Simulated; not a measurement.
**Al3As2: candidate structures**

Which of 2 starting structures gives the lowest energy for Al3As2? Each is relaxed alike.

Method: DFT PBE, scalar-relativistic, plane waves, PAW.

## (1) The starting structure

Symmetry: P-3m1, No. 164, trigonal system. Conventional cell: a = 3.977 Å, b = 3.977 Å, c = 6.188 Å, α = 90.00°, β = 90.00°, γ = 120.00°. Around Al (site symmetry -3m) lie 6 As at 2.75 Å. Al (site symmetry 3m) is surrounded by 4 As at 2.40 to 2.48 Å. As (site symmetry 3m) is surrounded by 7 Al at 2.40 to 2.75 Å.

Structure file:

```
CELL_PARAMETERS angstrom
3.97738 0.00000 0.00000
-1.98869 3.44451 0.00000
0.00000 0.00000 6.18816
ATOMIC_POSITIONS crystal
Al 0.00000 0.00000 0.00000
Al 0.33333 0.66667 0.64500
Al 0.66667 0.33333 0.35500
As 0.33333 0.66667 0.24500
As 0.66667 0.33333 0.75500
```

This is candidate A: anti-A-type sesquioxide type (P-3m1, No. 164).

## (2) A first look at the start (candidate A)

The input, input.yaml:

```yaml
crystal:
  lattice:
    - [3.9773832655, 0.0, 0.0]
    - [-1.9886916328, 3.4445149485, 0.0]
    - [0.0, 0.0, 6.1881622887]
  atoms:
    - { symbol: Al, position: [0.0, 0.0, 0.0] }
    - { symbol: Al, position: [0.3333333333, 0.6666666667, 0.645] }
    - { symbol: Al, position: [0.6666666667, 0.3333333333, 0.355] }
    - { symbol: As, position: [0.3333333333, 0.6666666667, 0.245] }
    - { symbol: As, position: [0.6666666667, 0.3333333333, 0.755] }
basis:
  ecutwfc: 420
kpoints:
  mp_grid: { grid: [6, 6, 4] }
hamiltonian:
  xc: pbe
scf:
  occupations: { method: gaussian, width: 0.1 }
  lower_state_search: "off"
output:
  forces: true
  stress: true
  eigenvalues: true
```

On the command line:

```sh
> dft run input.yaml --threads 1 --pin off --max-ram 2560MiB --backend cpu --events-out ev --progress --plain --runs-dir out
```

The program printed (excerpt; [...] marks lines left out):

```text
[...]
SCF converged after 7 iterations
Free energy (F): -11323.651281 eV
[...]
E sigma→0 (E₀):  -11323.644251 eV
Entropy (-TS):   -0.014060 eV (-2.812 meV/atom)
Fermi energy:    11.143464 eV
[...]
--- Forces (eV/Å), atoms counted from 1 ---
  atom   1  Al    -0.00000000    -0.00000000     0.00000000
  atom   2  Al    -0.00000000    -0.00000000    -0.10025752
  atom   3  Al     0.00000000     0.00000000     0.10025752
  atom   4  As    -0.00000000    -0.00000000    -1.48963314
  atom   5  As     0.00000000     0.00000000     1.48963314
[...]
--- Stress (GPa, compression-positive) ---
       19.863548       0.000000      -0.000000
        0.000000      19.863548      -0.000000
       -0.000000      -0.000000      17.180864
  P = ⅓ Tr σ = 18.9693 GPa (189.693 kbar)
--- Band table (eV; the first three rows and the last of 24) ---
  k-point 0: bands = ["-25.4620", "-25.4620", "-25.4617", "-25.4617", "-25.4565", "-25.4563", "-25.4457", "-25.4457", "-25.4441", "-25.4441", "-3.9537", "-1.9400", "2.2860", "7.2077", "7.2077", "8.3950", "8.3950", "8.7639", "10.1793", "10.2482", "11.7908", "11.7908", "13.4812", "13.4812", [...]
[...]
```

It took 1.6 s on 1 thread of Intel Xeon 6975P-C (Granite Rapids), shared host; peak memory 0.38 GiB.

The probe gives pressure 19.0 GPa, largest force 1.49 eV/Å, gap on this mesh none (metal). With stress or forces this large, a rough relaxation on a coarse mesh goes ahead of the careful one.

## (3) A loose first relaxation (candidate A)

input.yaml: that of step 2 with these lines changed.

```diff
@@ -24 +24,6 @@
   eigenvalues: true
+relax:
+  adjacent_minimum: "off"
+  f_tol: 0.04
+  max_steps: 70
+  cell: { stress_tol: 0.4 }
```

On the command line:

```sh
> dft run input.yaml --threads 1 --pin off --max-ram 2560MiB --backend cpu --events-out ev --progress --plain --runs-dir out
```

The program printed:

```text
Warning: RAYON_NUM_THREADS=1 ignored (pool sized by the plan → 1); use --threads N
Engine: dft, x86_64-unknown-linux-gnu
Pseudopotentials: kind: paw
Pseudopotential: Al, paw, valence charge 3, recommended cutoff 420 eV (normal), Al.paw
Pseudopotential: As, paw, valence charge 15, recommended cutoff 420 eV (normal), As.paw
Functional definition: PBE
  parameter kappa = 0.804
  parameter beta = 0.06672455060314922
  exchange = pbe_x(kappa = kappa, mu = beta*pi^2/3)
  correlation = pbe_c(beta = beta)
Crystal: 5 atoms, lattice volume = 84.779 Å³
Basis set: ecut = 420 eV, 1701 PW (Γ), exchange–correlation on 54×54×90 points (8 copies of the dense FFT grid, shifted against one another)
Bands: 25, of which v1, the nominal top of the filled ones, is band 20 counted from 1 (19 counted from 0)
Symmetry: 12 space group operations
Space group: P-3m1 (ITA 164), of the structure as read, at distance tolerance 4.4e-5 Å
k-points: 24 of 144
Non-local potential: Al, projectors of the file, l = 0: 2, l = 1: 2, l = 2: 1
Non-local potential: As, projectors of the file, l = 0: 2, l = 1: 2, l = 2: 3, l = 3: 1
PAW form: soft (Blöchl's): semilocal exchange-correlation on the pseudo side does not see the compensation charge
PAW one-centre angular grid: Al, 110 points (default); XC on 64 Gauss nodes
PAW one-centre angular grid: As, 590 points (default); XC on 64 Gauss nodes
Initial density: superposition of atomic densities (neutral atoms: chi_scale 0, normalization atom), corrected by the library's trained network
Initial wavefunctions: pseudopotential atomic-orbital guess
Functional: x = pbe(κ = 0.804, μ = 0.2195149727645171), c = pbe(β = 0.06672455060314922)
SCF iter   1: F=—  HF=-11323.654495 eV  |F-HF|=—  |Δ(HF+E_count)|=         —  Δρ=2.52e-3  dr2=8.76e-3  ethr=1.77e-3  ⟨swp⟩=6.8  Hψ=2945  notcnv=0
preconditioner: auto → Kerker (q_TF=auto, 2.397 Å⁻¹)  [metal: Δε(μ)=0.018 eV  Ē_g=8.763 eV  σ=0.100 eV  W_gap=0.10  n_scr=22 (ndim 8)  ℏωp=17.6 eV  f_vac=0.000  D(μ)=2.89/eV (n_scr^D=22)]
SCF iter   2: F=—  HF=-11323.652288 eV  |F-HF|=—  |Δ(HF+E_count)|=   2.21e-3  Δρ=1.46e-3  dr2=3.27e-3  ethr=2.25e-5  ⟨swp⟩=2.1  Hψ=1256  notcnv=0
SCF iter   3: F=—  HF=-11323.651723 eV  |F-HF|=—  |Δ(HF+E_count)|=   5.65e-4  Δρ=6.21e-4  dr2=5.51e-4  ethr=8.39e-6  ⟨swp⟩=2.1  Hψ=970  notcnv=0
SCF iter   4: F=—  HF=-11323.651347 eV  |F-HF|=—  |Δ(HF+E_count)|=   3.77e-4  Δρ=1.99e-4  dr2=3.37e-5  ethr=1.41e-6  ⟨swp⟩=2.0  Hψ=1055  notcnv=0
SCF iter   5: F=—  HF=-11323.651285 eV  |F-HF|=—  |Δ(HF+E_count)|=   6.19e-5  Δρ=6.13e-5  dr2=6.25e-6  ethr=8.63e-8  ⟨swp⟩=2.0  Hψ=1055  notcnv=0
SCF iter   6: F=—  HF=-11323.651281 eV  |F-HF|=—  |Δ(HF+E_count)|=   3.19e-6  Δρ=2.74e-5  dr2=1.11e-6  ethr=1.60e-8  ⟨swp⟩=2.1  Hψ=1031  notcnv=0
SCF iter   7: F=-11323.651281 eV  HF=-11323.651281 eV  |F-HF|=5.43e-8  |Δ(HF+E_count)|=   4.32e-7  Δρ=6.32e-6  dr2=5.65e-8  ethr=2.56e-10  ⟨swp⟩=5.5  Hψ=2718  notcnv=0
SCF 1 converged in 7 iterations: F = -11323.651281 eV  dr2 = 5.65e-8
relax step   1: F+E_penalty+E_count = -11323.65128099 eV  Δ(F+E_penalty+E_count) = +0.000e0 eV  max|allowed force component| = 1.490e0 eV/Å  Δτ_max = 0.0000 Å  P = +18.969 GPa  Ω = 84.779 Å³  (7 SCF iters, dr2 threshold 1.00e-7 eV, accepted)
Crystal: 5 atoms, lattice volume = 96.847 Å³
Basis set: ecut = 420 eV, 1899 PW (Γ), exchange–correlation on 54×54×90 points (8 copies of the dense FFT grid, shifted against one another)
Initial density: handed on by an earlier stage of this run
Initial wavefunctions: those handed on with the density
iter 1 solved again at ethr=9.79e-5 eV; its pass at ethr=3.10e-3 eV (dr2=3.82e-2 eV) is discarded
SCF iter   1: F=—  HF=-11324.578377 eV  |F-HF|=—  |Δ(HF+E_count)|=         —  Δρ=4.69e-3  dr2=3.84e-2  ethr=9.79e-5  ⟨swp⟩=1.7  Hψ=3798  notcnv=0
preconditioner: auto → Kerker (q_TF=auto, 2.345 Å⁻¹)  [metal: Δε(μ)=0.032 eV  Ē_g=8.111 eV  σ=0.100 eV  W_gap=0.18  n_scr=22 (ndim 8)  ℏωp=16.4 eV  f_vac=0.000  D(μ)=1.59/eV (n_scr^D=2)]
SCF iter   2: F=—  HF=-11324.570592 eV  |F-HF|=—  |Δ(HF+E_count)|=   7.78e-3  Δρ=2.99e-3  dr2=1.52e-2  ethr=9.79e-5  ⟨swp⟩=1.0  Hψ=601  notcnv=0
SCF iter   3: F=—  HF=-11324.567188 eV  |F-HF|=—  |Δ(HF+E_count)|=   3.40e-3  Δρ=5.56e-4  dr2=4.09e-4  ethr=3.91e-5  ⟨swp⟩=2.8  Hψ=998  notcnv=0
SCF iter   4: F=—  HF=-11324.566973 eV  |F-HF|=—  |Δ(HF+E_count)|=   2.15e-4  Δρ=3.00e-4  dr2=9.09e-5  ethr=1.05e-6  ⟨swp⟩=2.0  Hψ=1072  notcnv=0
SCF iter   5: F=—  HF=-11324.567032 eV  |F-HF|=—  |Δ(HF+E_count)|=   5.86e-5  Δρ=1.03e-4  dr2=1.39e-5  ethr=2.33e-7  ⟨swp⟩=2.0  Hψ=979  notcnv=0
SCF iter   6: F=—  HF=-11324.567036 eV  |F-HF|=—  |Δ(HF+E_count)|=   4.61e-6  Δρ=3.02e-5  dr2=1.71e-6  ethr=3.57e-8  ⟨swp⟩=3.0  Hψ=1100  notcnv=0
SCF iter   7: F=-11324.567037 eV  HF=-11324.567037 eV  |F-HF|=2.78e-8  |Δ(HF+E_count)|=   6.45e-7  Δρ=7.79e-6  dr2=1.22e-7  ethr=1.28e-9  ⟨swp⟩=6.6  Hψ=2829  notcnv=0
SCF 2 converged in 7 iterations: F = -11324.567037 eV  dr2 = 1.22e-7
relax step   2: F+E_penalty+E_count = -11324.56703681 eV  Δ(F+E_penalty+E_count) = -9.158e-1 eV  max|allowed force component| = 5.457e-1 eV/Å  Δτ_max = 0.0150 Å  P = +5.700 GPa  Ω = 96.847 Å³  energy of the carried Pulay correction = -2.858e-3 eV  (7 SCF iters, dr2 threshold 5.00e-7 eV, accepted)
Crystal: 5 atoms, lattice volume = 103.471 Å³
Basis set: ecut = 420 eV, 1997 PW (Γ), exchange–correlation on 54×54×90 points (8 copies of the dense FFT grid, shifted against one another)
iter 1 solved again at ethr=1.58e-5 eV; its pass at ethr=3.10e-3 eV (dr2=6.17e-3 eV) is discarded
SCF iter   1: F=—  HF=-11324.718092 eV  |F-HF|=—  |Δ(HF+E_count)|=         —  Δρ=2.11e-3  dr2=6.08e-3  ethr=1.58e-5  ⟨swp⟩=1.9  Hψ=3945  notcnv=0
preconditioner: auto → Resta (q_TF=auto, 2.319 Å⁻¹)  ε∞=5.1  [insulator: Δε(μ)=0.155 eV  Ē_g=7.817 eV  σ=0.100 eV  W_gap=0.72  n_scr=22 (ndim 8)  ℏωp=15.9 eV  f_vac=0.000  D(μ)=0.96/eV (n_scr^D=2)  ε∞_Penn≈5.1]
SCF iter   2: F=—  HF=-11324.716888 eV  |F-HF|=—  |Δ(HF+E_count)|=   1.20e-3  Δρ=1.31e-3  dr2=2.22e-3  ethr=1.56e-5  ⟨swp⟩=1.2  Hψ=681  notcnv=0
SCF iter   3: F=—  HF=-11324.716530 eV  |F-HF|=—  |Δ(HF+E_count)|=   3.58e-4  Δρ=2.44e-4  dr2=7.37e-5  ethr=5.70e-6  ⟨swp⟩=2.8  Hψ=1084  notcnv=0
SCF iter   4: F=—  HF=-11324.716546 eV  |F-HF|=—  |Δ(HF+E_count)|=   1.62e-5  Δρ=1.33e-4  dr2=2.50e-5  ethr=1.89e-7  ⟨swp⟩=2.0  Hψ=1062  notcnv=0
SCF iter   5: F=—  HF=-11324.716552 eV  |F-HF|=—  |Δ(HF+E_count)|=   6.16e-6  Δρ=3.47e-5  dr2=2.34e-6  ethr=6.42e-8  ⟨swp⟩=2.0  Hψ=789  notcnv=0
SCF iter   6: F=-11324.716553 eV  HF=-11324.716553 eV  |F-HF|=1.45e-7  |Δ(HF+E_count)|=   4.41e-7  Δρ=1.41e-5  dr2=2.86e-7  ethr=1.28e-9  ⟨swp⟩=6.9  Hψ=3021  notcnv=0
SCF 3 converged in 6 iterations: F = -11324.716553 eV  dr2 = 2.86e-7
relax step   3: F+E_penalty+E_count = -11324.71655302 eV  Δ(F+E_penalty+E_count) = -1.495e-1 eV  max|allowed force component| = 1.924e-1 eV/Å  Δτ_max = 0.0436 Å  P = +0.665 GPa  Ω = 103.471 Å³  energy of the carried Pulay correction = -4.271e-3 eV  (6 SCF iters, dr2 threshold 5.00e-7 eV, accepted)
Crystal: 5 atoms, lattice volume = 104.396 Å³
iter 1 solved again at ethr=2.58e-5 eV; its pass at ethr=3.10e-3 eV (dr2=1.01e-2 eV) is discarded
SCF iter   1: F=—  HF=-11324.733277 eV  |F-HF|=—  |Δ(HF+E_count)|=         —  Δρ=2.00e-3  dr2=1.09e-2  ethr=2.58e-5  ⟨swp⟩=2.0  Hψ=3761  notcnv=0
preconditioner: auto → Resta (q_TF=auto, 2.315 Å⁻¹)  ε∞=5.2  [insulator: Δε(μ)=0.114 eV  Ē_g=7.761 eV  σ=0.100 eV  W_gap=0.58  n_scr=22 (ndim 8)  ℏωp=15.8 eV  f_vac=0.000  D(μ)=1.14/eV (n_scr^D=2)  ε∞_Penn≈5.2]
SCF iter   2: F=—  HF=-11324.731648 eV  |F-HF|=—  |Δ(HF+E_count)|=   1.63e-3  Δρ=1.03e-3  dr2=1.24e-3  ethr=2.58e-5  ⟨swp⟩=2.0  Hψ=706  notcnv=0
SCF iter   3: F=—  HF=-11324.731569 eV  |F-HF|=—  |Δ(HF+E_count)|=   7.94e-5  Δρ=3.58e-4  dr2=1.25e-4  ethr=3.17e-6  ⟨swp⟩=2.8  Hψ=1064  notcnv=0
SCF iter   4: F=—  HF=-11324.731556 eV  |F-HF|=—  |Δ(HF+E_count)|=   1.25e-5  Δρ=8.76e-5  dr2=1.24e-5  ethr=3.19e-7  ⟨swp⟩=2.1  Hψ=1056  notcnv=0
SCF iter   5: F=—  HF=-11324.731549 eV  |F-HF|=—  |Δ(HF+E_count)|=   6.95e-6  Δρ=3.55e-5  dr2=1.66e-6  ethr=3.17e-8  ⟨swp⟩=2.0  Hψ=1068  notcnv=0
SCF iter   6: F=-11324.731550 eV  HF=-11324.731550 eV  |F-HF|=6.50e-8  |Δ(HF+E_count)|=   5.57e-7  Δρ=9.99e-6  dr2=1.37e-7  ethr=1.28e-9  ⟨swp⟩=7.2  Hψ=2888  notcnv=0
SCF 4 converged in 6 iterations: F = -11324.731550 eV  dr2 = 1.37e-7
relax step   4: F+E_penalty+E_count = -11324.73154975 eV  Δ(F+E_penalty+E_count) = -1.500e-2 eV  max|allowed force component| = 4.561e-2 eV/Å  Δτ_max = 0.0478 Å  P = -0.326 GPa  Ω = 104.396 Å³  energy of the carried Pulay correction = -4.461e-3 eV  (6 SCF iters, dr2 threshold 5.00e-7 eV, accepted)
Crystal: 5 atoms, lattice volume = 103.892 Å³
iter 1 solved again at ethr=1.89e-7 eV; its pass at ethr=3.10e-3 eV (dr2=7.38e-5 eV) is discarded
SCF iter   1: F=—  HF=-11324.733154 eV  |F-HF|=—  |Δ(HF+E_count)|=         —  Δρ=4.44e-4  dr2=8.10e-5  ethr=1.89e-7  ⟨swp⟩=4.0  Hψ=3873  notcnv=0
preconditioner: auto → Kerker (q_TF=auto, 2.317 Å⁻¹)  [metal: Δε(μ)=0.089 eV  Ē_g=7.780 eV  σ=0.100 eV  W_gap=0.47  n_scr=22 (ndim 8)  ℏωp=15.9 eV  f_vac=0.000  D(μ)=1.32/eV (n_scr^D=2)]
SCF iter   2: F=—  HF=-11324.733128 eV  |F-HF|=—  |Δ(HF+E_count)|=   2.58e-5  Δρ=2.53e-4  dr2=3.04e-5  ethr=1.89e-7  ⟨swp⟩=1.0  Hψ=600  notcnv=0
SCF iter   3: F=—  HF=-11324.733129 eV  |F-HF|=—  |Δ(HF+E_count)|=   1.15e-6  Δρ=2.52e-5  dr2=6.80e-7  ethr=7.81e-8  ⟨swp⟩=2.5  Hψ=788  notcnv=0
SCF iter   4: F=-11324.733129 eV  HF=-11324.733129 eV  |F-HF|=1.81e-7  |Δ(HF+E_count)|=   1.66e-7  Δρ=6.39e-6  dr2=5.38e-8  ethr=1.28e-9  ⟨swp⟩=6.2  Hψ=2781  notcnv=0
SCF 5 converged in 4 iterations: F = -11324.733129 eV  dr2 = 5.38e-8
relax step   5: F+E_penalty+E_count = -11324.73312907 eV  Δ(F+E_penalty+E_count) = -1.579e-3 eV  max|allowed force component| = 1.423e-2 eV/Å  Δτ_max = 0.0079 Å  P = -0.135 GPa  Ω = 103.892 Å³  energy of the carried Pulay correction = -4.358e-3 eV  (4 SCF iters, dr2 threshold 5.00e-7 eV, accepted)
Basis set: ecut = 420 eV, 1997 PW (Γ), exchange–correlation on 60×60×96 points (8 copies of the dense FFT grid, shifted against one another)
Initial wavefunctions: pseudopotential atomic-orbital guess (no wavefunctions were taken with the density)
iter 1 solved again at ethr=6.64e-8 eV; its pass at ethr=3.10e-3 eV (dr2=2.59e-5 eV) is discarded
SCF iter   1: F=—  HF=-11324.746606 eV  |F-HF|=—  |Δ(HF+E_count)|=         —  Δρ=2.54e-4  dr2=8.44e-6  ethr=6.64e-8  ⟨swp⟩=3.0  Hψ=4285  notcnv=0
preconditioner: auto → Kerker (q_TF=auto, 2.317 Å⁻¹)  [metal: Δε(μ)=0.088 eV  Ē_g=7.780 eV  σ=0.100 eV  W_gap=0.46  n_scr=22 (ndim 8)  ℏωp=15.9 eV  f_vac=0.000  D(μ)=1.33/eV (n_scr^D=2)]
SCF iter   2: F=—  HF=-11324.746730 eV  |F-HF|=—  |Δ(HF+E_count)|=   1.24e-4  Δρ=1.36e-4  dr2=2.45e-6  ethr=2.17e-8  ⟨swp⟩=2.0  Hψ=832  notcnv=0
SCF iter   3: F=—  HF=-11324.746762 eV  |F-HF|=—  |Δ(HF+E_count)|=   3.18e-5  Δρ=1.17e-5  dr2=4.31e-8  ethr=6.29e-9  ⟨swp⟩=2.0  Hψ=833  notcnv=0
SCF iter   4: F=—  HF=-11324.746762 eV  |F-HF|=—  |Δ(HF+E_count)|=   5.08e-8  Δρ=3.10e-6  dr2=4.30e-9  ethr=8.21e-12  ⟨swp⟩=6.0  Hψ=2531  notcnv=0
SCF iter   5: F=-11324.746762 eV  HF=-11324.746762 eV  |F-HF|=1.96e-10  |Δ(HF+E_count)|=   1.08e-8  Δρ=5.98e-7  dr2=4.12e-10  ethr=8.21e-12  ⟨swp⟩=4.0  Hψ=1879  notcnv=0
SCF 6 converged in 5 iterations: F = -11324.746762 eV  dr2 = 4.12e-10
relax step   6: F+E_penalty+E_count = -11324.74676198 eV  Δ(F+E_penalty+E_count) = -1.363e-2 eV  max|allowed force component| = 1.226e-2 eV/Å  Δτ_max = 0.0000 Å  P = +0.037 GPa  Ω = 103.892 Å³  stress off target by 2.78e-1 GPa  SCF on the basis re-selected at this cell (its energy is not comparable with the rows above)  (5 SCF iters)
basis re-selected at this cell: Δ(F+E_penalty+E_count) = -1.363e-2 eV, ΔP = +0.172 GPa vs the last step (what re-selecting the basis moved, of the pressure what is left beyond the Pulay correction that the steps carried, after the strain that the cell walked since its last selection, with what the two solves' SCF thresholds leave and, on support functions, any second-order correction that the steps lacked; it is no measure of the basis error at this ecutwfc). The dense FFT grid was sized anew with the basis: this SCF ran on 30×30×48 points, the steps before it on 27×27×45, so part of this shift can come from that change (see relax.cell in the input reference). This SCF's stress stands 2.78e-1 GPa from its target on what of the cell is left free (relax.cell.stress_tol is 4.00e-1 GPa) and its largest allowed force component is 1.23e-2 eV/Å (relax.f_tol is 4.00e-2 eV/Å): within both
SCF converged after 5 iterations
Free energy (F): -11324.746762 eV
Harris-Foulkes:  -11324.746762 eV  (|F-HF|=1.96e-10)
Internal energy: -11324.740124 eV  (E = F + TS)
E sigma→0 (E₀):  -11324.743443 eV
Entropy (-TS):   -0.006638 eV (-1.328 meV/atom)
Fermi energy:    8.261247 eV
--- Per-component energies (eV) ---
  E_band       = -507.719763
  E_kinetic    = 269.098713
  E_local      = -4245.941596  (includes V_loc(G=0)·N_el)
  E_nonlocal   = -1308.741981
  E_hartree    = 2283.528351
  E_xc         = -275.653557
  E_vxc        = -242.733766  (∫ρ·V_xc dr)
  E_paw        = -5071.840387  (= ΣΔE_a)
  E_vpaw       = 453.542466  (= ΣTr[D̂ρ^β])
  E_aug_tail   = 0.000009  (compensation charges beyond the density's cutoff)
  E_ewald      = -2975.189675
  E_smearing   = -0.006638  (= −TS)
  E_closure    = 0.000000  (closes the sum)
  Σ components = -11324.746762   (vs F -11324.746762, Δ=0.00e0)
--- Forces (eV/Å), atoms counted from 1 ---
  atom   1  Al     0.00000000    -0.00000000     0.00000000
  atom   2  Al     0.00000000    -0.00000000     0.01225561
  atom   3  Al    -0.00000000     0.00000000    -0.01225561
  atom   4  As     0.00000000    -0.00000000    -0.00653774
  atom   5  As    -0.00000000     0.00000000     0.00653774
  max |Σ_I F_I| component: 8.67e-19 eV/Å
--- Stress (GPa, compression-positive) ---
       -0.083500       0.000000      -0.000000
        0.000000      -0.083500       0.000000
       -0.000000       0.000000       0.277587
  P = ⅓ Tr σ = 0.0369 GPa (0.369 kbar)
--- Band table (eV; the first three rows and the last of 24) ---
  k-point 0: bands = ["-27.8520", "-27.8518", "-27.8470", "-27.8470", "-27.8466", "-27.8466", "-27.8331", "-27.8331", "-27.8329", "-27.8329", "-5.0354", "-3.7005", "0.6116", "5.4916", "5.4916", "6.3473", "6.3473", "6.3737", "6.3871", "7.0938", "9.6758", "9.6758", "10.2290", "10.7260", "10.7260"]
  k-point 1: bands = ["-27.8520", "-27.8518", "-27.8470", "-27.8470", "-27.8466", "-27.8466", "-27.8331", "-27.8331", "-27.8329", "-27.8329", "-4.8966", "-3.9742", "1.1937", "4.4866", "5.5708", "5.5708", "6.2616", "6.2616", "7.2390", "7.8251", "9.4544", "9.4544", "9.7540", "10.6384", "10.6384"]
  k-point 2: bands = ["-27.8519", "-27.8519", "-27.8468", "-27.8468", "-27.8468", "-27.8468", "-27.8331", "-27.8331", "-27.8329", "-27.8329", "-4.5828", "-4.4069", "2.3892", "2.8898", "5.6812", "5.6812", "6.1424", "6.1424", "7.4669", "8.0740", "9.3246", "9.3246", "9.6704", "10.4293", "10.4293"]
  k-point 23: bands = ["-27.8514", "-27.8514", "-27.8471", "-27.8470", "-27.8470", "-27.8468", "-27.8326", "-27.8326", "-27.8326", "-27.8325", "-3.3172", "-3.3172", "1.3637", "1.3637", "2.0090", "2.7359", "5.2590", "5.2590", "7.7836", "7.7836", "8.1482", "8.9423", "11.9415", "12.2085", "12.2085"]
--- Relaxed structure (5 steps of the walk, 5 accepted, 1 SCFs on fresh bases) ---
  F+E_penalty+E_count = -11324.74676198 eV   max|allowed force component| = 1.226e-2 eV/Å   (the final SCF, on the basis selected at the relaxed cell)
  cell:  # Å, volume = 103.8920 Å³
    - [4.1754226045348055, 3.0304873059150597e-11, 1.7429017390504644e-17]
    - [-2.0877113022936475, 3.6160220470477755, -8.714508695142754e-18]
    - [2.7116719950200005e-17, 3.9364939086696046e-28, 6.880982737753781]
  atoms:
    - { symbol: Al, position: [6.594372525617023e-35, -6.299525776855152e-34, -4.357193293178104e-34] }
    - { symbol: Al, position: [0.3333333333333333, 0.6666666666666666, 0.6283380423958825] }
    - { symbol: Al, position: [0.6666666666666665, 0.33333333333333326, 0.3716619576041175] }
    - { symbol: As, position: [0.3333333333333333, 0.6666666666666666, 0.23488512719230312] }
    - { symbol: As, position: [0.6666666666666665, 0.33333333333333326, 0.7651148728076971] }
```

Run time: 11 s. Hardware: 1 thread of Intel Xeon 6975P-C (Granite Rapids), shared host; peak memory 0.41 GiB.

Step by step:

| step | energy from step 1 (eV/cell) | largest force component (eV/Å) | pressure (GPa) | volume (Å³) |
| --- | --- | --- | --- | --- |
| 1 | 0.0000 | 1.4896 | 18.97 | 84.78 |
| 2 | -0.9158 | 0.5457 | 5.70 | 96.85 |
| 3 | -1.0653 | 0.1924 | 0.66 | 103.47 |
| 4 | -1.0803 | 0.0456 | -0.33 | 104.40 |
| 5 | -1.0818 | 0.0142 | -0.13 | 103.89 |
| 6 | -1.0955 | 0.0123 | 0.04 | 103.89 |

Step 1 is the start. Step 6 repeats the geometry before it on a plane-wave basis chosen anew for that cell, so its energy need not be comparable with the rows above.

|  | before | after | change |
| --- | --- | --- | --- |
| a (Å) | 3.977 | 4.175 | +5.0 % |
| b (Å) | 3.977 | 4.175 | +5.0 % |
| c (Å) | 6.188 | 6.881 | +11.2 % |
| volume (Å³/atom) | 16.96 | 20.78 | +22.5 % |
| shortest distance (Å) | 2.395 | 2.588 | +8.0 % |
| space group (0.01 Å) | P-3m1 | P-3m1 | same |

The run keeps the 12 symmetry operations of the start, so it could not have lowered the symmetry.

(Part 1 of 4 ends here.)
